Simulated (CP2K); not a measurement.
**C2H9BSi (BMe2(SiH3)): AM1**

What is the vertical singlet–triplet gap of C2H9BSi (BMe2(SiH3)) at AM1? 

The calculation is run with CP2K 2026.2.

2 further runs of the same task are left out: 2 set aside as unsound or not needed.

## 1. The structure to begin with

The species is C2H9BSi (13 atoms), meant as a singlet with charge 0. SMILES: `CB(C)[SiH3]`. The coordinates come from a GFN2-xTB relaxation.

Bond lengths: B1–C2 1.577 Å, B1–C6 1.577 Å, B1–Si10 1.968 Å, C2–H3 1.089 Å, C2–H4 1.090 Å, C2–H5 1.092 Å, C6–H7 1.092 Å, C6–H8 1.091 Å, C6–H9 1.088 Å, Si10–H11 1.473 Å, Si10–H12 1.472 Å, Si10–H13 1.473 Å. Some angles: C2–B1–C6 117.7°, C2–B1–Si10 120.7°, C6–B1–Si10 121.6°, B1–C2–H3 114.9°, B1–C2–H4 112.0°, B1–C2–H5 109.2°, B1–C6–H7 109.8°, B1–C6–H8 111.1°, B1–C6–H9 115.2°, B1–Si10–H11 112.9°.

## 2. A single-point energy at AM1

File molecule.xyz:

```xyz
13

B      0.061960     0.128350    -0.008860
C      1.638480     0.171260    -0.029830
H      2.068340     1.162510    -0.167870
H      2.054760    -0.484010    -0.794880
H      2.021210    -0.216440     0.916640
C     -0.709470     1.503510     0.004690
H     -0.507720     2.049730    -0.918640
H     -0.346450     2.150480     0.804880
H     -1.789920     1.427050     0.106010
Si    -0.896440    -1.590740     0.015160
H     -1.718680    -1.771150     1.224050
H     -0.039830    -2.786940    -0.042420
H     -1.836250    -1.743580    -1.108910
```

File run.inp:

```
&GLOBAL
  PROJECT_NAME run
  RUN_TYPE ENERGY
  PRINT_LEVEL MEDIUM
&END GLOBAL
&FORCE_EVAL
  METHOD QUICKSTEP
  &DFT
    &QS
      METHOD AM1
      EPS_DEFAULT 1.0E-10
      &SE
        &COULOMB
          CUTOFF [angstrom] 50
          RC_RANGE [angstrom] 0
        &END COULOMB
        &EXCHANGE
          CUTOFF [angstrom] 50
          RC_RANGE [angstrom] 0
        &END EXCHANGE
      &END SE
    &END QS
    &POISSON
      PERIODIC NONE
      POISSON_SOLVER ANALYTIC
    &END POISSON
    &SCF
      SCF_GUESS ATOMIC
      EPS_SCF 1.0E-06
      MAX_SCF 100
      ADDED_MOS 4
      &DIAGONALIZATION
        ALGORITHM STANDARD
      &END DIAGONALIZATION
      &MIXING
        METHOD DIRECT_P_MIXING
        ALPHA 0.4
      &END MIXING
    &END SCF
    &PRINT
      &MOMENTS
        PERIODIC F
        REFERENCE COM
        MAX_MOMENT 1
      &END MOMENTS
      &MO ON
        ENERGIES T
        OCCUPATION_NUMBERS T
        NDIGITS 6
        &EACH
          QS_SCF 0
        &END EACH
        ADD_LAST NUMERIC
      &END MO
      &HIRSHFELD OFF
      &END HIRSHFELD
    &END PRINT
  &END DFT
  &SUBSYS
    &CELL
      ABC 15.9 16.9 14.3
      PERIODIC NONE
    &END CELL
    &TOPOLOGY
      COORD_FILE_NAME molecule.xyz
      COORD_FILE_FORMAT XYZ
      &CENTER_COORDINATES
      &END CENTER_COORDINATES
    &END TOPOLOGY
  &END SUBSYS
&END FORCE_EVAL
```

Launch:

```bash
$ OMP_NUM_THREADS=1 cp2k.psmp -i run.inp -o run.out
```

Log (excerpt; [...] marks lines left out):

```text
CP2K| version string:                                       CP2K version 2026.2
[...]
 GLOBAL| Method name                                                        CP2K
[...]
 GLOBAL| Run type                                                         ENERGY
[...]
                             - Atoms:                                         13
[...]
                             - Spherical basis functions:                     25
[...]
 Number of electrons:                                                         24
[...]
     1 P_Mix/Diag. 0.40E+00    0.0     0.84534404       -12.8414673915 -1.28E+01
[...]
    16 DIIS/Diag.  0.24E-06    0.0     0.00000057       -19.5737955966 -8.43E-11
  *** SCF run converged in    16 steps ***
  Core-core repulsion energy [eV]:                           1379.34365687192371
  Core Hamiltonian energy [eV]:                              -773.43538220047651
  Two-electron integral energy [eV]:                        -2277.07668036143195
  Electronic energy [eV]:                                   -1911.97372238119260
  Total energy [eV]:                                         -532.63006550926877
  Atomic reference energy [eV]:                               532.65837115849536
  Heat of formation [kcal/mol]:                                 0.65274382961873
[...]
 SE_DIPOLE| Moment [Debye]         -0.42642557      -0.66226410      -0.02257796
 SE_DIPOLE| Derivative [a.u.]       0.00000000       0.00000000       0.00000000
 ENERGY| Total FORCE_EVAL ( QS ) energy [hartree]            -19.573795596615245
[...]
```

Run time: 1.4 s. Hardware: 1 thread of Intel Xeon Platinum 8259CL at 2.50GHz (Skylake/Cascade Lake), shared host; peak memory 0.18 GiB.

## 3. The triplet

molecule.xyz is that of step 2.

File gas.inp:

```
&GLOBAL
   PROJECT_NAME gas
   RUN_TYPE ENERGY
   PRINT_LEVEL MEDIUM
&END GLOBAL

&FORCE_EVAL
   METHOD QS
   &DFT
      MULTIPLICITY 3
      UNRESTRICTED_KOHN_SHAM T
      &QS
         METHOD AM1
         EPS_DEFAULT 1.0E-10
         &SE
            &COULOMB
               CUTOFF [angstrom] 50
               RC_RANGE [angstrom] 0
            &END COULOMB
            &EXCHANGE
               CUTOFF [angstrom] 50
               RC_RANGE [angstrom] 0
            &END EXCHANGE
         &END SE
      &END QS
      &POISSON
         PERIODIC NONE
         POISSON_SOLVER ANALYTIC
      &END POISSON
      &SCF
         SCF_GUESS ATOMIC
         EPS_SCF 1.0E-06
         MAX_SCF 100
         ADDED_MOS 8
         &DIAGONALIZATION
            ALGORITHM STANDARD
         &END DIAGONALIZATION
         &MIXING
            METHOD DIRECT_P_MIXING
            ALPHA 0.4
         &END MIXING
      &END SCF
      &PRINT
         &MOMENTS
            PERIODIC F
            REFERENCE COM
            MAX_MOMENT 1
         &END MOMENTS
         &MO ON
            ENERGIES T
            OCCUPATION_NUMBERS T
            NDIGITS 6
            &EACH
               QS_SCF 0
            &END EACH
            ADD_LAST NUMERIC
         &END MO
         &HIRSHFELD OFF
         &END HIRSHFELD
      &END PRINT
   &END DFT
   &SUBSYS
      ! box in angstrom
      &CELL
         ABC 15.9 16.9 14.3
         PERIODIC NONE
      &END CELL
      &TOPOLOGY
         COORD_FILE_NAME molecule.xyz
         COORD_FILE_FORMAT XYZ
         &CENTER_COORDINATES
         &END CENTER_COORDINATES
      &END TOPOLOGY
   &END SUBSYS
&END FORCE_EVAL
```

Launch:

```bash
$ OMP_NUM_THREADS=1 cp2k.psmp gas.inp > gas.out
```

Log (excerpt; [...] marks lines left out):

```text
CP2K| version string:                                       CP2K version 2026.2
[...]
 GLOBAL| Method name                                                        CP2K
[...]
 GLOBAL| Run type                                                         ENERGY
[...]
                             - Atoms:                                         13
[...]
                             - Spherical basis functions:                     25
[...]
 Number of electrons:                                                         13
[...]
     1 P_Mix/Diag. 0.40E+00    0.0     0.58650633       -12.8414673915 -1.28E+01
[...]
    21 DIIS/Diag.  0.16E-06    0.0     0.00000057       -19.4460650907 -4.68E-12
  *** SCF run converged in    21 steps ***
  Core-core repulsion energy [eV]:                           1379.34365687192371
  Core Hamiltonian energy [eV]:                              -771.87391468053397
  Two-electron integral energy [eV]:                        -2273.24816774787632
  Electronic energy [eV]:                                   -1908.49799855447191
  Total energy [eV]:                                         -529.15434168254831
  Atomic reference energy [eV]:                               532.65837115849536
  Heat of formation [kcal/mol]:                                80.80484573661208
[...]
 SE_DIPOLE| Moment [Debye]         -0.89227457      -1.62858479      -0.00642201
 SE_DIPOLE| Derivative [a.u.]       0.00000000       0.00000000       0.00000000
 ENERGY| Total FORCE_EVAL ( QS ) energy [hartree]            -19.446065090697481
[...]
```

It took 1.2 s on 1 thread of Intel Xeon Platinum 8259CL at 2.50GHz (Skylake/Cascade Lake), shared host; peak memory 0.19 GiB.

## 4. What came out

Level: AM1.

| quantity | value |
| --- | --- |
| singlet: total energy | -19.57380 Eh |
| singlet: dipole moment | 0.79 D |
| singlet: HOMO energy | -10.12 eV |
| singlet: LUMO energy | 0.82 eV |
| singlet: HOMO–LUMO gap | 10.94 eV |
| singlet: heat of formation | 0.7 kcal/mol |
| triplet: total energy | -19.44607 Eh |
| triplet: dipole moment | 1.86 D |
| triplet: HOMO energy (highest over α and β) | -6.98 eV |
| triplet: LUMO energy (lowest over α and β) | -2.43 eV |
| triplet: heat of formation | 80.8 kcal/mol |
| vertical energy of the triplet above the singlet | 3.476 eV |

In words: At this shape the triplet lies 3.48 eV (80 kcal/mol) above the singlet.
